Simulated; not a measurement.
# TaTi4: one candidate of a structure search, part 2 of 3

Aim: relax a trial structure of TaTi4 and see where it ends.

DFT PBE, scalar-relativistic, plane waves, PAW. Earlier steps stand in the parts before.

### 3 Coarse relaxation

input.yaml

```yaml
crystal:
  lattice:
    - [-2.83359413, 2.83359413, 2.83359413]
    - [2.83359413, -2.83359413, 2.83359413]
    - [2.83359413, 2.83359413, -2.83359413]
  atoms:
    - { symbol: Ti, position: [0.5, 0.5, 0.5] }
    - { symbol: Ti, position: [0.0, 0.0, 0.5] }
    - { symbol: Ti, position: [0.0, 0.5, 0.0] }
    - { symbol: Ti, position: [0.5, 0.0, 0.0] }
    - { symbol: Ta, position: [0.0, 0.0, 0.0] }
basis:
  ecutwfc: 420
kpoints:
  mp_grid: { grid: [4, 4, 4] }
hamiltonian:
  xc: pbe
scf:
  occupations: { method: gaussian, width: 0.1 }
  lower_state_search: "off"
output:
  forces: true
  stress: true
  eigenvalues: true
relax:
  adjacent_minimum: "off"
  f_tol: 0.04
  max_steps: 70
  cell: { stress_tol: 0.4 }
```

Started as:

```
$ dft run input.yaml --threads 1 --pin off --max-ram 2560MiB --backend cpu --events-out ev --progress --plain --runs-dir out
```

Output:

```text
Warning: RAYON_NUM_THREADS=1 ignored (pool sized by the plan → 1); use --threads N
Engine: dft, x86_64-unknown-linux-gnu
Pseudopotentials: kind: paw
Pseudopotential: Ti, paw, valence charge 12, recommended cutoff 420 eV (normal), Ti.paw
Pseudopotential: Ta, paw, valence charge 13, recommended cutoff 420 eV (normal), Ta.paw
Functional definition: PBE
  parameter kappa = 0.804
  parameter beta = 0.06672455060314922
  exchange = pbe_x(kappa = kappa, mu = beta*pi^2/3)
  correlation = pbe_c(beta = beta)
Crystal: 5 atoms, lattice volume = 91.007 Å³
Basis set: ecut = 420 eV, 1745 PW (Γ), exchange–correlation on 72×72×72 points (8 copies of the dense FFT grid, shifted against one another)
Bands: 37, of which v1, the nominal top of the filled ones, is band 31 counted from 1 (30 counted from 0)
Symmetry: 48 space group operations
Space group: Im-3m (ITA 229), of the structure as read, at distance tolerance 4.5e-5 Å
k-points: 8 of 64
Non-local potential: Ti, projectors of the file, l = 0: 3, l = 1: 2, l = 2: 3, l = 3: 1
Non-local potential: Ta, projectors of the file, l = 0: 3, l = 1: 2, l = 2: 2, l = 3: 1
PAW form: soft (Blöchl's): semilocal exchange-correlation on the pseudo side does not see the compensation charge
PAW one-centre angular grid: Ti, 590 points (default); XC on 64 Gauss nodes
PAW one-centre angular grid: Ta, 590 points (default); XC on 64 Gauss nodes
Initial density: superposition of atomic densities (neutral atoms: chi_scale 0, normalization atom), corrected by the library's trained network
Initial wavefunctions: pseudopotential atomic-orbital guess
Functional: x = pbe(κ = 0.804, μ = 0.2195149727645171), c = pbe(β = 0.06672455060314922)
SCF iter   1: F=—  HF=-19925.048392 eV  |F-HF|=—  |Δ(HF+E_count)|=         —  Δρ=8.52e-3  dr2=3.61e-2  ethr=1.77e-3  ⟨swp⟩=4.8  Hψ=1051  notcnv=0
preconditioner: auto → Kerker (q_TF=auto, 2.552 Å⁻¹)  [metal: Δε(μ)=0.017 eV  Ē_g=2.758 eV  σ=0.100 eV  W_gap=0.09  n_scr=18 (ndim 8)  ℏωp=17.8 eV  f_vac=0.000  D(μ)=8.42/eV (n_scr^D=86)]
SCF iter   2: F=—  HF=-19925.043178 eV  |F-HF|=—  |Δ(HF+E_count)|=   5.21e-3  Δρ=4.06e-3  dr2=6.75e-3  ethr=5.91e-5  ⟨swp⟩=1.4  Hψ=379  notcnv=0
SCF iter   3: F=—  HF=-19925.043171 eV  |F-HF|=—  |Δ(HF+E_count)|=   7.20e-6  Δρ=9.67e-4  dr2=5.37e-4  ethr=1.11e-5  ⟨swp⟩=2.2  Hψ=478  notcnv=0
SCF iter   4: F=—  HF=-19925.043286 eV  |F-HF|=—  |Δ(HF+E_count)|=   1.15e-4  Δρ=1.67e-4  dr2=2.30e-5  ethr=8.80e-7  ⟨swp⟩=2.2  Hψ=354  notcnv=0
SCF iter   5: F=—  HF=-19925.043283 eV  |F-HF|=—  |Δ(HF+E_count)|=   2.16e-6  Δρ=5.54e-5  dr2=3.89e-6  ethr=3.77e-8  ⟨swp⟩=2.9  Hψ=527  notcnv=0
SCF iter   6: F=—  HF=-19925.043283 eV  |F-HF|=—  |Δ(HF+E_count)|=   2.38e-7  Δρ=1.36e-5  dr2=2.14e-7  ethr=6.38e-9  ⟨swp⟩=2.0  Hψ=367  notcnv=0
SCF iter   7: F=-19925.043283 eV  HF=-19925.043283 eV  |F-HF|=5.49e-10  |Δ(HF+E_count)|=   6.08e-9  Δρ=3.19e-6  dr2=8.49e-9  ethr=1.64e-10  ⟨swp⟩=7.2  Hψ=1086  notcnv=0
SCF 1 converged in 7 iterations: F = -19925.043283 eV  dr2 = 8.49e-9
relax step   1: F+E_penalty+E_count = -19925.04328322 eV  Δ(F+E_penalty+E_count) = +0.000e0 eV  max|allowed force component| = 1.346e-29 eV/Å  Δτ_max = 0.0000 Å  P = +17.677 GPa  Ω = 91.007 Å³  (7 SCF iters, dr2 threshold 1.00e-7 eV, accepted)
Crystal: 5 atoms, lattice volume = 104.976 Å³
Basis set: ecut = 420 eV, 2093 PW (Γ), exchange–correlation on 72×72×72 points (8 copies of the dense FFT grid, shifted against one another)
Initial density: handed on by an earlier stage of this run
Initial wavefunctions: those handed on with the density
iter 1 solved again at ethr=1.69e-3 eV; its pass at ethr=3.10e-3 eV (dr2=1.03e0 eV) is discarded
SCF iter   1: F=—  HF=-19925.970857 eV  |F-HF|=—  |Δ(HF+E_count)|=         —  Δρ=1.78e-2  dr2=1.03e0  ethr=1.69e-3  ⟨swp⟩=1.0  Hψ=1657  notcnv=0
preconditioner: auto → Kerker (q_TF=auto, 2.492 Å⁻¹)  [metal: Δε(μ)=0.019 eV  Ē_g=2.372 eV  σ=0.100 eV  W_gap=0.11  n_scr=18 (ndim 8)  ℏωp=16.6 eV  f_vac=0.000  D(μ)=10.43/eV (n_scr^D=140)]
SCF iter   2: F=—  HF=-19925.860630 eV  |F-HF|=—  |Δ(HF+E_count)|=   1.10e-1  Δρ=6.09e-3  dr2=1.17e-1  ethr=1.69e-3  ⟨swp⟩=2.1  Hψ=381  notcnv=0
SCF iter   3: F=—  HF=-19925.844274 eV  |F-HF|=—  |Δ(HF+E_count)|=   1.64e-2  Δρ=2.13e-3  dr2=8.29e-3  ethr=1.91e-4  ⟨swp⟩=2.2  Hψ=418  notcnv=0
SCF iter   4: F=—  HF=-19925.842280 eV  |F-HF|=—  |Δ(HF+E_count)|=   1.99e-3  Δρ=6.18e-4  dr2=7.84e-4  ethr=1.36e-5  ⟨swp⟩=2.0  Hψ=374  notcnv=0
SCF iter   5: F=—  HF=-19925.842134 eV  |F-HF|=—  |Δ(HF+E_count)|=   1.46e-4  Δρ=2.23e-4  dr2=5.00e-5  ethr=1.29e-6  ⟨swp⟩=2.0  Hψ=383  notcnv=0
SCF iter   6: F=—  HF=-19925.842128 eV  |F-HF|=—  |Δ(HF+E_count)|=   6.03e-6  Δρ=5.53e-5  dr2=4.28e-6  ethr=8.20e-8  ⟨swp⟩=2.2  Hψ=407  notcnv=0
SCF iter   7: F=-19925.842129 eV  HF=-19925.842129 eV  |F-HF|=1.82e-8  |Δ(HF+E_count)|=   5.90e-7  Δρ=1.30e-5  dr2=1.31e-7  ethr=8.20e-10  ⟨swp⟩=8.0  Hψ=1286  notcnv=0
SCF 2 converged in 7 iterations: F = -19925.842129 eV  dr2 = 1.31e-7
relax step   2: F+E_penalty+E_count = -19925.84212905 eV  Δ(F+E_penalty+E_count) = -7.988e-1 eV  max|allowed force component| = 1.657e-29 eV/Å  Δτ_max = 0.0000 Å  P = +2.228 GPa  Ω = 104.976 Å³  energy of the carried Pulay correction = -2.138e-3 eV  (7 SCF iters, dr2 threshold 5.00e-7 eV, accepted)
Crystal: 5 atoms, lattice volume = 107.350 Å³
Basis set: ecut = 420 eV, 2123 PW (Γ), exchange–correlation on 72×72×72 points (8 copies of the dense FFT grid, shifted against one another)
iter 1 solved again at ethr=4.48e-5 eV; its pass at ethr=3.10e-3 eV (dr2=2.73e-2 eV) is discarded
SCF iter   1: F=—  HF=-19925.863796 eV  |F-HF|=—  |Δ(HF+E_count)|=         —  Δρ=2.90e-3  dr2=2.73e-2  ethr=4.48e-5  ⟨swp⟩=1.0  Hψ=1362  notcnv=0
preconditioner: auto → Kerker (q_TF=auto, 2.483 Å⁻¹)  [metal: Δε(μ)=0.077 eV  Ē_g=2.356 eV  σ=0.100 eV  W_gap=0.41  n_scr=18 (ndim 8)  ℏωp=16.4 eV  f_vac=0.000  D(μ)=9.72/eV (n_scr^D=134)]
SCF iter   2: F=—  HF=-19925.861013 eV  |F-HF|=—  |Δ(HF+E_count)|=   2.78e-3  Δρ=9.82e-4  dr2=3.50e-3  ethr=4.48e-5  ⟨swp⟩=2.0  Hψ=336  notcnv=0
SCF iter   3: F=—  HF=-19925.860561 eV  |F-HF|=—  |Δ(HF+E_count)|=   4.52e-4  Δρ=2.73e-4  dr2=1.60e-4  ethr=5.74e-6  ⟨swp⟩=2.0  Hψ=348  notcnv=0
SCF iter   4: F=—  HF=-19925.860533 eV  |F-HF|=—  |Δ(HF+E_count)|=   2.86e-5  Δρ=8.00e-5  dr2=1.32e-5  ethr=2.62e-7  ⟨swp⟩=2.0  Hψ=369  notcnv=0
SCF iter   5: F=—  HF=-19925.860530 eV  |F-HF|=—  |Δ(HF+E_count)|=   2.47e-6  Δρ=2.85e-5  dr2=8.73e-7  ethr=2.16e-8  ⟨swp⟩=2.0  Hψ=375  notcnv=0
SCF iter   6: F=-19925.860530 eV  HF=-19925.860530 eV  |F-HF|=1.93e-8  |Δ(HF+E_count)|=   1.13e-8  Δρ=7.17e-6  dr2=6.87e-8  ethr=8.20e-10  ⟨swp⟩=6.1  Hψ=1227  notcnv=0
SCF 3 converged in 6 iterations: F = -19925.860530 eV  dr2 = 6.87e-8
relax step   3: F+E_penalty+E_count = -19925.86053005 eV  Δ(F+E_penalty+E_count) = -1.840e-2 eV  max|allowed force component| = 4.954e-29 eV/Å  Δτ_max = 0.0000 Å  P = +0.328 GPa  Ω = 107.350 Å³  energy of the carried Pulay correction = -2.471e-3 eV  (6 SCF iters, dr2 threshold 5.00e-7 eV, accepted)
Initial wavefunctions: pseudopotential atomic-orbital guess (no wavefunctions were taken with the density)
iter 1 solved again at ethr=6.09e-7 eV; its pass at ethr=3.10e-3 eV (dr2=3.71e-4 eV) is discarded
SCF iter   1: F=—  HF=-19925.864930 eV  |F-HF|=—  |Δ(HF+E_count)|=         —  Δρ=5.24e-4  dr2=1.08e-5  ethr=6.09e-7  ⟨swp⟩=3.5  Hψ=1903  notcnv=0
preconditioner: auto → Kerker (q_TF=auto, 2.483 Å⁻¹)  [metal: Δε(μ)=0.077 eV  Ē_g=2.365 eV  σ=0.100 eV  W_gap=0.40  n_scr=18 (ndim 8)  ℏωp=16.4 eV  f_vac=0.000  D(μ)=9.15/eV (n_scr^D=134)]
SCF iter   2: F=—  HF=-19925.865673 eV  |F-HF|=—  |Δ(HF+E_count)|=   7.44e-4  Δρ=2.69e-4  dr2=4.25e-6  ethr=1.77e-8  ⟨swp⟩=3.0  Hψ=544  notcnv=0
SCF iter   3: F=—  HF=-19925.865917 eV  |F-HF|=—  |Δ(HF+E_count)|=   2.44e-4  Δρ=2.24e-5  dr2=2.36e-7  ethr=6.97e-9  ⟨swp⟩=2.4  Hψ=491  notcnv=0
SCF iter   4: F=—  HF=-19925.865918 eV  |F-HF|=—  |Δ(HF+E_count)|=   1.17e-6  Δρ=3.64e-6  dr2=2.10e-8  ethr=3.87e-10  ⟨swp⟩=2.6  Hψ=472  notcnv=0
iter 5 did not close the SCF: its close was put off for the readings that it lacked (scf_convergence_deferred on its scf_iter line)
SCF iter   5: F=-19925.865918 eV  HF=-19925.865918 eV  |F-HF|=3.27e-11  |Δ(HF+E_count)|=   3.51e-9  Δρ=8.38e-7  dr2=1.12e-9  ethr=3.43e-11  ⟨swp⟩=2.0  Hψ=375  notcnv=0
SCF iter   6: F=-19925.865918 eV  HF=-19925.865918 eV  |F-HF|=4.73e-11  |Δ(HF+E_count)|=  1.13e-10  Δρ=2.62e-7  dr2=1.18e-10  ethr=1.83e-12  ⟨swp⟩=3.2  Hψ=920  notcnv=0
SCF 4 converged in 6 iterations: F = -19925.865918 eV  dr2 = 1.18e-10
relax step   4: F+E_penalty+E_count = -19925.86591848 eV  Δ(F+E_penalty+E_count) = -5.388e-3 eV  max|allowed force component| = 8.341e-29 eV/Å  Δτ_max = 0.0000 Å  P = +0.445 GPa  Ω = 107.350 Å³  stress off target by 4.45e-1 GPa  SCF on the basis re-selected at this cell (its energy is not comparable with the rows above)  (6 SCF iters)
basis re-selected at this cell: Δ(F+E_penalty+E_count) = -5.388e-3 eV, ΔP = +0.117 GPa vs the last step (what re-selecting the basis moved, of the pressure what is left beyond the Pulay correction that the steps carried, after the strain that the cell walked since its last selection, with what the two solves' SCF thresholds leave and, on support functions, any second-order correction that the steps lacked; it is no measure of the basis error at this ecutwfc). This SCF's stress stands 4.45e-1 GPa from its target on what of the cell is left free (relax.cell.stress_tol is 4.00e-1 GPa) and its largest allowed force component is 8.34e-29 eV/Å (relax.f_tol is 4.00e-2 eV/Å): not within both, so this SCF does not close the relaxation
Crystal: 5 atoms, lattice volume = 107.920 Å³
iter 1 solved again at ethr=2.45e-6 eV; its pass at ethr=3.10e-3 eV (dr2=1.49e-3 eV) is discarded
SCF iter   1: F=—  HF=-19925.866845 eV  |F-HF|=—  |Δ(HF+E_count)|=         —  Δρ=6.81e-4  dr2=1.51e-3  ethr=2.45e-6  ⟨swp⟩=2.9  Hψ=1431  notcnv=0
preconditioner: auto → Kerker (q_TF=auto, 2.481 Å⁻¹)  [metal: Δε(μ)=0.076 eV  Ē_g=2.352 eV  σ=0.100 eV  W_gap=0.40  n_scr=18 (ndim 8)  ℏωp=16.4 eV  f_vac=0.000  D(μ)=9.36/eV (n_scr^D=134)]
SCF iter   2: F=—  HF=-19925.866681 eV  |F-HF|=—  |Δ(HF+E_count)|=   1.64e-4  Δρ=2.19e-4  dr2=1.77e-4  ethr=2.45e-6  ⟨swp⟩=2.0  Hψ=336  notcnv=0
SCF iter   3: F=—  HF=-19925.866680 eV  |F-HF|=—  |Δ(HF+E_count)|=   9.55e-7  Δρ=6.55e-5  dr2=1.01e-5  ethr=2.89e-7  ⟨swp⟩=2.0  Hψ=347  notcnv=0
SCF iter   4: F=—  HF=-19925.866678 eV  |F-HF|=—  |Δ(HF+E_count)|=   2.30e-6  Δρ=2.19e-5  dr2=9.75e-7  ethr=1.65e-8  ⟨swp⟩=2.0  Hψ=365  notcnv=0
iter 5 did not close the SCF: its close was put off for the readings that it lacked (scf_convergence_deferred on its scf_iter line)
SCF iter   5: F=-19925.866678 eV  HF=-19925.866678 eV  |F-HF|=9.46e-9  |Δ(HF+E_count)|=   2.08e-7  Δρ=7.88e-6  dr2=6.65e-8  ethr=1.60e-9  ⟨swp⟩=2.0  Hψ=375  notcnv=0
SCF iter   6: F=-19925.866678 eV  HF=-19925.866678 eV  |F-HF|=4.73e-10  |Δ(HF+E_count)|=   1.36e-9  Δρ=1.65e-6  dr2=3.01e-9  ethr=1.09e-10  ⟨swp⟩=1.9  Hψ=886  notcnv=0
SCF 5 converged in 6 iterations: F = -19925.866678 eV  dr2 = 3.01e-9
relax step   5: F+E_penalty+E_count = -19925.86667757 eV  Δ(F+E_penalty+E_count) = -7.591e-4 eV  max|allowed force component| = 2.409e-29 eV/Å  Δτ_max = 0.0000 Å  P = +0.026 GPa  Ω = 107.920 Å³  energy of the carried Pulay correction = -7.587e-5 eV  (6 SCF iters, dr2 threshold 4.95e-7 eV, accepted)
iter 1 solved again at ethr=6.73e-7 eV; its pass at ethr=3.10e-3 eV (dr2=4.10e-4 eV) is discarded
SCF iter   1: F=—  HF=-19925.866770 eV  |F-HF|=—  |Δ(HF+E_count)|=         —  Δρ=9.37e-6  dr2=1.88e-8  ethr=6.73e-7  ⟨swp⟩=3.4  Hψ=1851  notcnv=0
eigensolver tolerance schedule: the retry pair's looser diagonalisation over-reported the residual by 21863.55 of it (diagonalisation noise at an unbounded share of the residual, at the tolerance the schedule requests for it); recorded, not acted on — ethr = c·dr2/N_el stays at c = 1.0e-1
preconditioner: auto → Kerker (q_TF=auto, 2.481 Å⁻¹)  [metal: Δε(μ)=0.076 eV  Ē_g=2.354 eV  σ=0.100 eV  W_gap=0.40  n_scr=18 (ndim 8)  ℏωp=16.4 eV  f_vac=0.000  D(μ)=9.23/eV (n_scr^D=134)]
SCF iter   2: F=—  HF=-19925.866783 eV  |F-HF|=—  |Δ(HF+E_count)|=   1.30e-5  Δρ=4.84e-6  dr2=5.74e-9  ethr=3.08e-11  ⟨swp⟩=3.5  Hψ=690  notcnv=0
iter 3 did not close the SCF: its close was put off for the readings that it lacked (scf_convergence_deferred on its scf_iter line)
SCF iter   3: F=-19925.866783 eV  HF=-19925.866783 eV  |F-HF|=5.02e-10  |Δ(HF+E_count)|=   2.39e-9  Δρ=1.85e-6  dr2=1.09e-9  ethr=9.41e-12  ⟨swp⟩=2.2  Hψ=537  notcnv=0
iter 4 did not close the SCF: its close was put off for the readings that it lacked (scf_convergence_deferred on its scf_iter line)
SCF iter   4: F=-19925.866783 eV  HF=-19925.866783 eV  |F-HF|=1.46e-11  |Δ(HF+E_count)|=  5.86e-10  Δρ=2.89e-7  dr2=1.42e-10  ethr=1.79e-12  ⟨swp⟩=2.6  Hψ=494  notcnv=0
iter 5 did not close the SCF: its close was put off for the readings that it lacked (scf_convergence_deferred on its scf_iter line)
SCF iter   5: F=-19925.866783 eV  HF=-19925.866783 eV  |F-HF|=0.00e0  |Δ(HF+E_count)|=  7.28e-12  Δρ=1.17e-7  dr2=1.50e-11  ethr=1.00e-12  ⟨swp⟩=1.0  Hψ=296  notcnv=0
SCF iter   6: F=-19925.866783 eV  HF=-19925.866783 eV  |F-HF|=0.00e0  |Δ(HF+E_count)|=  3.64e-12  Δρ=3.04e-8  dr2=2.08e-12  ethr=1.00e-12  ⟨swp⟩=2.4  Hψ=684  notcnv=0
SCF 6 converged in 6 iterations: F = -19925.866783 eV  dr2 = 2.08e-12
relax step   6: F+E_penalty+E_count = -19925.86678345 eV  Δ(F+E_penalty+E_count) = -1.059e-4 eV  max|allowed force component| = 1.998e-29 eV/Å  Δτ_max = 0.0000 Å  P = +0.023 GPa  Ω = 107.920 Å³  stress off target by 2.33e-2 GPa  SCF on the basis re-selected at this cell (its energy is not comparable with the rows above)  (6 SCF iters)
basis re-selected at this cell: Δ(F+E_penalty+E_count) = -1.059e-4 eV, ΔP = -0.002 GPa vs the last step (what re-selecting the basis moved, of the pressure what is left beyond the Pulay correction that the steps carried, after the strain that the cell walked since its last selection, with what the two solves' SCF thresholds leave and, on support functions, any second-order correction that the steps lacked; it is no measure of the basis error at this ecutwfc). This SCF's stress stands 2.33e-2 GPa from its target on what of the cell is left free (relax.cell.stress_tol is 4.00e-1 GPa) and its largest allowed force component is 2.00e-29 eV/Å (relax.f_tol is 4.00e-2 eV/Å): within both
SCF converged after 6 iterations
Free energy (F): -19925.866783 eV
Harris-Foulkes:  -19925.866783 eV  (|F-HF|=0.00e0)
Internal energy: -19925.820645 eV  (E = F + TS)
E sigma→0 (E₀):  -19925.843714 eV
Entropy (-TS):   -0.046138 eV (-9.228 meV/atom)
Fermi energy:    11.109502 eV
--- Per-component energies (eV) ---
  E_band       = -939.415884
  E_kinetic    = 1455.013926
  E_local      = -4998.232937  (includes V_loc(G=0)·N_el)
  E_nonlocal   = 56.438598
  E_hartree    = 2017.424202
  E_xc         = -604.296759
  E_vxc        = -686.476832  (∫ρ·V_xc dr)
  E_paw        = -12590.196689  (= ΣΔE_a)
  E_vpaw       = -801.007822  (= ΣTr[D̂ρ^β])
  E_aug_tail   = 0.000740  (compensation charges beyond the density's cutoff)
  E_ewald      = -5261.971727
  E_smearing   = -0.046138  (= −TS)
  E_closure    = -0.000000  (closes the sum)
  Σ components = -19925.866783   (vs F -19925.866783, Δ=0.00e0)
--- Forces (eV/Å), atoms counted from 1 ---
  atom   1  Ti     0.00000000     0.00000000     0.00000000
  atom   2  Ti     0.00000000     0.00000000    -0.00000000
  atom   3  Ti     0.00000000    -0.00000000     0.00000000
  atom   4  Ti     0.00000000    -0.00000000     0.00000000
  atom   5  Ta    -0.00000000     0.00000000    -0.00000000
  max |Σ_I F_I| component: 8.09e-29 eV/Å
--- Stress (GPa, compression-positive) ---
        0.023333       0.000000      -0.000000
        0.000000       0.023333      -0.000000
       -0.000000       0.000000       0.023333
  P = ⅓ Tr σ = 0.0233 GPa (0.233 kbar)
--- Band table (eV; the first three rows and the last of 8) ---
  k-point 0: bands = ["-55.5397", "-45.7531", "-45.6991", "-45.6991", "-45.6991", "-22.9128", "-22.9128", "-22.9128", "-22.1452", "-22.1452", "-22.1452", "-21.9574", "-21.9574", "-21.9574", "-21.8667", "-21.8667", "-21.7969", "-21.3530", "-21.3530", "-21.3530", "5.3220", "8.1794", "8.1794", "8.6071", "8.6071", "8.6071", "9.1026", "10.0835", "10.0835", "11.7199", "11.7199", "11.7199", "12.7825", "12.7825", "12.7825", "13.5296", "13.5296"]
  k-point 1: bands = ["-55.5395", "-45.7458", "-45.7076", "-45.6993", "-45.6992", "-22.9027", "-22.8014", "-22.7101", "-22.1318", "-22.1282", "-22.1040", "-21.9868", "-21.9769", "-21.9473", "-21.9070", "-21.8894", "-21.8311", "-21.5851", "-21.4357", "-21.3530", "5.9376", "8.4621", "8.6023", "8.6679", "8.8378", "9.2156", "9.4532", "10.2648", "10.2705", "11.4337", "11.5682", "11.9128", "12.0761", "12.1840", "12.4453", "12.5133", "12.6886"]
  k-point 2: bands = ["-55.5393", "-45.7286", "-45.7259", "-45.6995", "-45.6993", "-22.8924", "-22.6564", "-22.3151", "-22.1380", "-22.0976", "-22.0300", "-22.0077", "-22.0023", "-21.9991", "-21.9872", "-21.9794", "-21.9121", "-21.8650", "-21.5102", "-21.3530", "6.9876", "8.2108", "8.7641", "9.1269", "9.4738", "10.0993", "10.1432", "10.4630", "10.6944", "10.9553", "11.0336", "11.3188", "11.3699", "11.4567", "11.5021", "11.8927", "12.2253"]
  k-point 7: bands = ["-55.5388", "-45.7284", "-45.7284", "-45.7284", "-45.6707", "-22.2691", "-22.2691", "-22.2691", "-22.1800", "-22.1800", "-22.1352", "-22.1073", "-22.1073", "-22.1073", "-21.8885", "-21.8885", "-21.8885", "-21.8493", "-21.8493", "-21.8493", "9.1291", "9.1291", "9.1291", "9.2917", "9.3881", "9.3881", "10.5545", "10.5545", "10.5545", "10.6106", "10.6106", "10.6106", "11.8377", "11.8377", "11.8377", "12.3873", "12.3873"]
--- Relaxed structure (4 steps of the walk, 4 accepted, 2 SCFs on fresh bases) ---
  F+E_penalty+E_count = -19925.86678345 eV   max|allowed force component| = 1.998e-29 eV/Å   (the final SCF, on the basis selected at the relaxed cell)
  cell:  # Å, volume = 107.9203 Å³
    - [-2.9992616767078535, 2.9992616767078535, 2.9992616767078535]
    - [2.9992616767078535, -2.9992616767078535, 2.9992616767078535]
    - [2.9992616767078535, 2.9992616767078535, -2.9992616767078535]
  atoms:
    - { symbol: Ti, position: [0.5, 0.5, 0.5] }
    - { symbol: Ti, position: [0.0, 0.0, 0.5] }
    - { symbol: Ti, position: [0.0, 0.5, 0.0] }
    - { symbol: Ti, position: [0.5, 0.0, 0.0] }
    - { symbol: Ta, position: [4.955981179755701e-37, -2.5771102131896446e-35, -2.2160315844185211e-35] }
```

Run time: 6.4 s. Hardware: 1 thread of Intel Xeon 6975P-C (Granite Rapids), shared host; peak memory 0.43 GiB.

Relaxation path:

| step | energy from step 1 (eV/cell) | largest force component (eV/Å) | pressure (GPa) | volume (Å³) |
| --- | --- | --- | --- | --- |
| 1 | 0.0000 | 0.0000 | 17.68 | 91.01 |
| 2 | -0.7988 | 0.0000 | 2.23 | 104.98 |
| 3 | -0.8172 | 0.0000 | 0.33 | 107.35 |
| 4 | -0.8226 | 0.0000 | 0.44 | 107.35 |
| 5 | -0.8234 | 0.0000 | 0.03 | 107.92 |
| 6 | -0.8235 | 0.0000 | 0.02 | 107.92 |

Step 1 is the start. Steps 4, 6 each repeat the geometry before them on a plane-wave basis chosen anew, so the energy can jump there without any move.

Lengths and angles in the start's conventional setting:

|  | before | after | change |
| --- | --- | --- | --- |
| a (Å) | 5.667 | 5.999 | +5.8 % |
| b (Å) | 5.667 | 5.999 | +5.8 % |
| c (Å) | 5.667 | 5.999 | +5.8 % |
| volume (Å³/atom) | 18.20 | 21.58 | +18.6 % |
| shortest distance (Å) | 2.454 | 2.597 | +5.8 % |
| space group (0.01 Å) | Im-3m | Im-3m | same |

The run keeps the 48 symmetry operations of the start, so it could not have lowered the symmetry.

### 4 Spin check on a coarse mesh

input.yaml

```yaml
crystal:
  lattice:
    - [-2.9992616767, 2.9992616767, 2.9992616767]
    - [2.9992616767, -2.9992616767, 2.9992616767]
    - [2.9992616767, 2.9992616767, -2.9992616767]
  atoms:
    - { symbol: Ti, position: [0.5, 0.5, 0.5], spin: 1.0 }
    - { symbol: Ti, position: [0.0, 0.0, 0.5], spin: 1.0 }
    - { symbol: Ti, position: [0.0, 0.5, 0.0], spin: 1.0 }
    - { symbol: Ti, position: [0.5, 0.0, 0.0], spin: 1.0 }
    - { symbol: Ta, position: [0.0, 0.0, 0.0] }
basis:
  ecutwfc: 420
kpoints:
  mp_grid: { grid: [4, 4, 4] }
hamiltonian:
  xc: pbe
scf:
  occupations: { method: gaussian, width: 0.1 }
  lower_state_search: "off"
output:
  forces: true
  stress: true
  eigenvalues: true
  populations: true
magnetization:
  spin_polarized: true
```

Started as:

```
$ dft run input.yaml --threads 1 --pin off --max-ram 2560MiB --backend cpu --events-out ev --progress --plain --runs-dir out
```

Output, cut to the lines that bear on the results:

```text
[...]
SCF converged after 20 iterations
Magnetization: 0.0000 μB (30.5000 up, 30.5000 down)
Absolute magnetization: 0.0000 μB (∫|ρ↑−ρ↓|, with the PAW one-centre terms)
Spin contamination: 0.0000 ħ² per cell (⟨S²⟩ above its minimum at these occupations)
[...]
        0.000000       0.023331      -0.000000
       -0.000000       0.000000       0.023331
  P = ⅓ Tr σ = 0.0233 GPa (0.233 kbar)
--- Band table (eV; the first three rows and the last of 16) ---
[...]
--- Löwdin populations: 5 sites ---
  site symbol       q [e]    m [muB]
     0     Ti     11.7393     0.0000
     1     Ti     11.7393     0.0000
     2     Ti     11.7393     0.0000
     3     Ti     11.7393     0.0000
     4     Ta     13.5917     0.0000
  spilling = 0.007398 (of n_electrons = 61.000000)
```

Run time: 4.8 s. Hardware: 1 thread of Intel Xeon 6975P-C (Granite Rapids), shared host; peak memory 0.45 GiB.

By site:

```csv
atom,Löwdin electrons
Ti1,11.74
Ti2,11.74
Ti3,11.74
Ti4,11.74
Ta5,13.59
```

The Löwdin counts miss 0.45 of the 61 electrons, which the atomic orbitals do not span, so they are no charges.

The same cell is solved with trial moments on Ti. The largest site moment that stays is 0.00 μB and the cell's total 0.00 μB. The workflow keeps spin only above 0.25 μB on a site, so the next run goes without spin.

(Continued in part 3 of 3.)
